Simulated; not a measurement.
# SiH₂IO−: an energy map over bond length O1–Si2 and angle H4–O1–Si2

A grid of calculations on H₂IOSi, SMILES O[SiH-]I, charge −1, to see where the energy is lowest and how it rises around there.

Computed with an electronic-structure code. Level: RKS CAM-B3LYP-D4/def2-SVPD.

### 1 Where the work starts

SMILES `O[SiH-]I`, 5 atoms, charge -1, spin multiplicity 1.

Atoms are counted from 1 here; the program's logs count them from 0.

Bond lengths: O1–Si2 1.774 Å, O1–H4 0.971 Å, Si2–I3 2.792 Å, Si2–H5 1.557 Å. Angles: Si2–O1–H4 108.3°, O1–Si2–I3 100.9°, O1–Si2–H5 93.3°, I3–Si2–H5 90.5°.

Coordinates:

```
O    -0.4387   -1.1501    0.2549
Si    0.4746    0.0251   -0.7099
I    -0.4396    2.4269    0.3810
H    -1.2812   -1.3258   -0.1956
H     1.6849    0.0239    0.2696
```

This geometry comes from a loose relaxation at PBE in a small basis, which is not shown.

### 2 Relaxing the molecule

Contents of input.yaml:

```yaml
crystal:
  periodic: [false, false, false]
  atoms:
    - { symbol: O, position_ang: [-0.438655, -1.150132, 0.254871] }
    - { symbol: Si, position_ang: [0.474552, 0.025124, -0.70987] }
    - { symbol: I, position_ang: [-0.439594, 2.426867, 0.381014] }
    - { symbol: H, position_ang: [-1.281172, -1.325765, -0.195632] }
    - { symbol: H, position_ang: [1.684859, 0.023895, 0.269627] }
total_charge: -1
basis:
  gaussian: { orbitals: def2-SVPD }
hamiltonian:
  xc: { name: CAM-B3LYP }
  dispersion: d4
output:
  forces: true
relax:
  f_tol: 0.003
  max_steps: 120
```

Run with:

```
$ dft run input.yaml --threads 1 --pin off --max-ram 2560MiB --backend cpu --events-out ev --progress --plain --runs-dir out
```

Standard output (excerpt; [...] marks lines left out):

```text
Warning: RAYON_NUM_THREADS=1 ignored (pool sized by the plan → 1); use --threads N
[...]
Functional definition: CAM-B3LYP
[...]
1130 factors; integrals over basis functions are off by at most 3.3e-4 eV
430 factors; integrals over basis functions are off by at most 2.1e-6 eV
[...]
mean field -18056.73708014 eV, -663.5728483991 hartree, gradient 2.1e-5 eV, S^2 0.000000; 0 other end points of the search recorded, 0 dependent functions left out
[...]
reference -18056.73719520 eV, -663.5728526275 hartree; 25, 25 occupied and 73, 73 virtual orbitals, 1130 factors
relax step   1: F+E_penalty+E_count = -18056.85249398 eV  Δ(F+E_penalty+E_count) = +0.000e0 eV  max|allowed force component| = 6.178e-1 eV/Å  Δτ_max = 0.0000 Å  (27 SCF iters, accepted)
[...]
relax step   7: F+E_penalty+E_count = -18056.87061907 eV  Δ(F+E_penalty+E_count) = -6.216e-5 eV  max|allowed force component| = 1.112e-2 eV/Å  Δτ_max = 0.0091 Å  (27 SCF iters, accepted)
[...]
relax step   8: F+E_penalty+E_count = -18056.87064967 eV  Δ(F+E_penalty+E_count) = -3.060e-5 eV  max|allowed force component| = 1.171e-3 eV/Å  Δτ_max = 0.0043 Å  (25 SCF iters, accepted)
1130 factors; integrals over basis functions are off by at most 3.1e-4 eV
430 factors; integrals over basis functions are off by at most 2.1e-6 eV
[...]
mean field -18056.75501989 eV, -663.5735076726 hartree, gradient 2.4e-5 eV, S^2 0.000000; 1 other end points of the search recorded, 0 dependent functions left out
[...]
reference -18056.75513454 eV, -663.5735118861 hartree; 25, 25 occupied and 73, 73 virtual orbitals, 1130 factors
Total energy: -18056.87076432 eV, -663.5777612022 hartree
Atom 0 at    -0.436818    -1.127536     0.238286 Å, force    -0.001098    -0.000680    -0.000421 eV/Å
Atom 1 at     0.485086     0.010631    -0.704976 Å, force     0.000020    -0.000103    -0.001171 eV/Å
Atom 2 at    -0.443069     2.421892     0.385608 Å, force    -0.000699     0.000016     0.000119 eV/Å
Atom 3 at    -1.275728    -1.327011    -0.184481 Å, force     0.000692     0.000974     0.000817 eV/Å
Atom 4 at     1.670519     0.022013     0.265573 Å, force     0.001085    -0.000206     0.000655 eV/Å
Dipole moment:    -0.341113     0.266963     0.072440 e Å
```

Run time: 47 s. Hardware: 1 thread of Arm Neoverse V1, shared host; peak memory 0.26 GiB.

Step by step:

| step | energy from step 1 (eV) | largest force component (eV/Å) |
| --- | --- | --- |
| 1 | 0.0000 | 0.6178 |
| 2 | -0.0087 | 0.4349 |
| 3 | -0.0139 | 0.2935 |
| 4 | -0.0153 | 0.2021 |
| 5 | -0.0177 | 0.0705 |
| 6 | -0.0181 | 0.0317 |
| 7 | -0.0181 | 0.0111 |
| 8 | -0.0182 | 0.0012 |

Bonds that changed most:

```csv
bond,before (Å),after (Å),change (Å)
O1–Si2,1.774,1.742,-0.032
Si2–H5,1.557,1.532,-0.025
Si2–I3,2.792,2.804,+0.013
O1–H4,0.971,0.960,-0.011
```

### 3 The grid

- bond length O1–Si2: 11 values from 1.533 to 2.178 Å
- angle H4–O1–Si2: 11 values from 76.1 to 146.1 °

Nothing else is relaxed (all other coordinates rigid). Energies count from the relaxed molecule at the same level. Points are written as (first, second).

Of the runs on the grid, 3 are shown in the steps below; the others differ only in the two coordinates.

### 4 Grid point (2.113 Å, 90.1°)

Contents of input.yaml:

```yaml
crystal:
  periodic: [false, false, false]
  atoms:
    - { symbol: O, position_ang: [-0.436818, -1.127536, 0.238286] }
    - { symbol: Si, position_ang: [0.681334, 0.252914, -0.905769] }
    - { symbol: I, position_ang: [-0.246821, 2.664175, 0.184814] }
    - { symbol: H, position_ang: [-1.140903, -1.10061, -0.414272] }
    - { symbol: H, position_ang: [1.866766, 0.264297, 0.064779] }
total_charge: -1
basis:
  gaussian: { orbitals: def2-SVPD }
hamiltonian:
  xc: { name: CAM-B3LYP }
  dispersion: d4
output:
  forces: true
```

Run with:

```
$ dft run input.yaml --threads 1 --pin off --max-ram 2560MiB --backend cpu --events-out ev --progress --plain --runs-dir out
```

Standard output (excerpt; [...] marks lines left out):

```text
Warning: RAYON_NUM_THREADS=1 ignored (pool sized by the plan → 1); use --threads N
[...]
[... 1 set-up line as earlier in the session ...]
[...]
1052 factors; integrals over basis functions are off by at most 1.2e-3 eV
377 factors; integrals over basis functions are off by at most 3.8e-5 eV
[...]
mean field -18055.94651821 eV, -663.5437957841 hartree, gradient 3.5e-5 eV, S^2 0.000000; 0 other end points of the search recorded, 0 dependent functions left out
[...]
reference -18055.94663606 eV, -663.5438001150 hartree; 25, 25 occupied and 73, 73 virtual orbitals, 1052 factors
Total energy: -18056.06039030 eV, -663.5479805063 hartree
Atom 0 at    -0.436818    -1.127536     0.238286 Å, force     1.775622     2.131342    -1.737461 eV/Å
Atom 1 at     0.681334     0.252914    -0.905769 Å, force    -1.367724    -1.410458     1.789196 eV/Å
Atom 2 at    -0.246821     2.664175     0.184814 Å, force     0.128528    -0.312772    -0.155920 eV/Å
Atom 3 at    -1.140903    -1.100610    -0.414272 Å, force    -0.452567    -0.348115     0.114114 eV/Å
Atom 4 at     1.866766     0.264297     0.064779 Å, force    -0.083860    -0.059997    -0.009929 eV/Å
Dipole moment:    -0.091559     0.736201    -0.138024 e Å
```

It took 5.9 s on 1 thread of Arm Neoverse V1, shared host; peak memory 0.23 GiB.

That is 18.7 kcal/mol from the zero.

### 5 Point (1.726 Å, 111.1°)

Contents of input.yaml:

```yaml
crystal:
  periodic: [false, false, false]
  atoms:
    - { symbol: O, position_ang: [-0.436818, -1.127536, 0.238286] }
    - { symbol: Si, position_ang: [0.476542, 8.2e-05, -0.696233] }
    - { symbol: I, position_ang: [-0.451613, 2.411343, 0.39435] }
    - { symbol: H, position_ang: [-1.275821, -1.327261, -0.184178] }
    - { symbol: H, position_ang: [1.661975, 0.011464, 0.274315] }
total_charge: -1
basis:
  gaussian: { orbitals: def2-SVPD }
hamiltonian:
  xc: { name: CAM-B3LYP }
  dispersion: d4
output:
  forces: true
```

Run with:

```
$ dft run input.yaml --threads 1 --pin off --max-ram 2560MiB --backend cpu --events-out ev --progress --plain --runs-dir out
```

Standard output (excerpt; [...] marks lines left out):

```text
Warning: RAYON_NUM_THREADS=1 ignored (pool sized by the plan → 1); use --threads N
[...]
[... 1 set-up line as earlier in the session ...]
[...]
1052 factors; integrals over basis functions are off by at most 1.1e-3 eV
377 factors; integrals over basis functions are off by at most 4.0e-5 eV
[...]
mean field -18056.75208332 eV, -663.5733997559 hartree, gradient 2.6e-5 eV, S^2 0.000000; 0 other end points of the search recorded, 0 dependent functions left out
[...]
reference -18056.75219780 eV, -663.5734039630 hartree; 25, 25 occupied and 73, 73 virtual orbitals, 1052 factors
Total energy: -18056.86797422 eV, -663.5776586679 hartree
Atom 0 at    -0.436818    -1.127536     0.238286 Å, force    -0.202765    -0.215999     0.155390 eV/Å
Atom 1 at     0.476542     0.000082    -0.696233 Å, force     0.197025     0.201860    -0.174680 eV/Å
Atom 2 at    -0.451613     2.411343     0.394350 Å, force    -0.006790     0.015964     0.007055 eV/Å
Atom 3 at    -1.275821    -1.327261    -0.184178 Å, force    -0.002511    -0.012073     0.016887 eV/Å
Atom 4 at     1.661975     0.011464     0.274315 Å, force     0.015041     0.010247    -0.004653 eV/Å
Dipole moment:    -0.349116     0.249511     0.078930 e Å
```

It took 6.3 s on 1 thread of Arm Neoverse V1, shared host; peak memory 0.23 GiB.

On the map this point reads 0.06 kcal/mol.

### 6 Grid point (1.662 Å, 125.1°)

Contents of input.yaml:

```yaml
crystal:
  periodic: [false, false, false]
  atoms:
    - { symbol: O, position_ang: [-0.436818, -1.127536, 0.238286] }
    - { symbol: Si, position_ang: [0.442675, -0.04173, -0.661582] }
    - { symbol: I, position_ang: [-0.48548, 2.369531, 0.429002] }
    - { symbol: H, position_ang: [-1.304359, -1.465378, 0.002641] }
    - { symbol: H, position_ang: [1.628107, -0.030348, 0.308967] }
total_charge: -1
basis:
  gaussian: { orbitals: def2-SVPD }
hamiltonian:
  xc: { name: CAM-B3LYP }
  dispersion: d4
output:
  forces: true
```

Run with:

```
$ dft run input.yaml --threads 1 --pin off --max-ram 2560MiB --backend cpu --events-out ev --progress --plain --runs-dir out
```

Standard output (excerpt; [...] marks lines left out):

```text
Warning: RAYON_NUM_THREADS=1 ignored (pool sized by the plan → 1); use --threads N
[...]
[... 1 set-up line as earlier in the session ...]
[...]
1051 factors; integrals over basis functions are off by at most 1.1e-3 eV
377 factors; integrals over basis functions are off by at most 3.6e-5 eV
[...]
mean field -18056.63748009 eV, -663.5691881649 hartree, gradient 2.7e-5 eV, S^2 0.000000; 0 other end points of the search recorded, 0 dependent functions left out
[...]
reference -18056.63759429 eV, -663.5691923615 hartree; 25, 25 occupied and 73, 73 virtual orbitals, 1051 factors
Total energy: -18056.75368515 eV, -663.5734586219 hartree
Atom 0 at    -0.436818    -1.127536     0.238286 Å, force    -0.975817    -1.476010     1.359520 eV/Å
Atom 1 at     0.442675    -0.041730    -0.661582 Å, force     0.766896     1.032884    -1.158467 eV/Å
Atom 2 at    -0.485480     2.369531     0.429002 Å, force    -0.034091     0.079517     0.043699 eV/Å
Atom 3 at    -1.304359    -1.465378     0.002641 Å, force     0.204153     0.330174    -0.267493 eV/Å
Atom 4 at     1.628107    -0.030348     0.308967 Å, force     0.038859     0.033435     0.022740 eV/Å
Dipole moment:    -0.410761     0.125861     0.154061 e Å
```

Wall time 5.8 s (1 thread of Arm Neoverse V1, shared host); peak memory 0.23 GiB.

On the map this point reads 2.7 kcal/mol.

### 7 All points together

121 points were computed. Energies in kcal/mol, from the relaxed molecule at the same level:

```csv
"angle H4–O1–Si2 (°) ↓, bond length O1–Si2 (Å) →",1.533,1.598,1.662,1.726,1.791,1.855,1.920,1.984,2.049,2.113,2.178
146.1,18.8,11.1,7.5,6.7,7.9,10.5,14.1,18.1,22.6,27.1,31.7
139.1,17.4,9.5,5.7,4.7,5.9,8.4,11.9,15.9,20.4,24.9,29.6
132.1,16.2,8.0,4.0,2.9,3.9,6.3,9.8,13.8,18.2,22.7,27.4
125.1,15.4,6.9,2.7,1.4,2.3,4.6,7.9,11.9,16.2,20.8,25.4
118.1,15.1,6.3,1.9,0.4,1.1,3.2,6.5,10.3,14.7,19.2,23.8
111.1,15.6,6.5,1.8,0.1,0.5,2.5,5.6,9.4,13.6,18.0,22.6
104.1,17.1,7.6,2.6,0.6,0.8,2.6,5.5,9.1,13.2,17.5,22.0
97.1,19.8,9.9,4.5,2.1,2.0,3.5,6.2,9.6,13.5,17.7,22.1
90.1,24.0,13.6,7.7,4.9,4.4,5.6,7.9,11.1,14.7,18.7,22.9
83.1,30.0,19.0,12.5,9.2,8.2,8.9,10.8,13.6,16.9,20.6,24.5
76.1,38.5,26.6,19.3,15.2,13.5,13.7,15.0,17.3,20.2,23.5,27.1
```

The largest force on an atom (eV/Å) at each point:

| angle H4–O1–Si2 (°) ↓, bond length O1–Si2 (Å) → | 1.533 | 1.598 | 1.662 | 1.726 | 1.791 | 1.855 | 1.920 | 1.984 | 2.049 | 2.113 | 2.178 |
| --- | --- | --- | --- | --- | --- | --- | --- | --- | --- | --- | --- |
| 146.1 | 7.6 | 4.5 | 2.3 | 0.9 | 1.4 | 2.0 | 2.4 | 2.7 | 2.8 | 2.8 | 2.8 |
| 139.1 | 7.7 | 4.5 | 2.3 | 1.0 | 1.3 | 1.9 | 2.4 | 2.7 | 2.8 | 2.8 | 2.8 |
| 132.1 | 7.7 | 4.5 | 2.3 | 0.9 | 1.2 | 1.9 | 2.3 | 2.6 | 2.8 | 2.8 | 2.8 |
| 125.1 | 7.7 | 4.5 | 2.2 | 0.7 | 1.1 | 1.8 | 2.3 | 2.6 | 2.7 | 2.8 | 2.8 |
| 118.1 | 7.6 | 4.4 | 2.1 | 0.5 | 0.9 | 1.7 | 2.2 | 2.5 | 2.7 | 2.8 | 2.8 |
| 111.1 | 7.5 | 4.3 | 2.0 | 0.3 | 0.8 | 1.6 | 2.2 | 2.5 | 2.7 | 2.8 | 2.8 |
| 104.1 | 7.7 | 4.5 | 2.1 | 0.5 | 1.0 | 1.8 | 2.4 | 2.7 | 2.9 | 3.0 | 3.0 |
| 97.1 | 8.0 | 4.7 | 2.4 | 0.8 | 1.3 | 2.0 | 2.5 | 2.9 | 3.0 | 3.1 | 3.1 |
| 90.1 | 8.3 | 5.0 | 2.7 | 1.3 | 1.5 | 2.2 | 2.7 | 3.0 | 3.2 | 3.3 | 3.3 |
| 83.1 | 8.8 | 5.5 | 3.2 | 2.0 | 1.7 | 2.4 | 2.9 | 3.2 | 3.3 | 3.4 | 3.4 |
| 76.1 | 9.4 | 6.1 | 3.8 | 2.7 | 2.4 | 2.4 | 2.9 | 3.2 | 3.4 | 3.5 | 3.4 |

### 8 What came out

| quantity | value |
| --- | --- |
| lowest point | (1.726 Å, 111.1°), 0.06 kcal/mol |
| highest computed point | (1.533 Å, 76.1°), 38.4 kcal/mol above the lowest |
| largest force on an atom (eV/Å) | 0.3 at (1.726 Å, 111.1°) to 9.4 at (1.533 Å, 76.1°); 0.3 at the lowest point |
| time for the whole task | 13 min on 1 thread, shared host |

The lowest computed point is at (1.726 Å, 111.1°), 0.06 kcal/mol from the relaxed molecule at the same level. The grid is coarse, so the true minimum lies between grid points and may sit elsewhere than the lowest one. No other kind of well shows on this grid. The highest computed point, (1.533 Å, 76.1°), lies 38.4 kcal/mol above the lowest. Round the minimum the valley is somewhat tilted: raising bond length O1–Si2 shifts the best value of angle H4–O1–Si2 downwards (coupling k₁₂/√(k₁₁k₂₂) about 0.2).
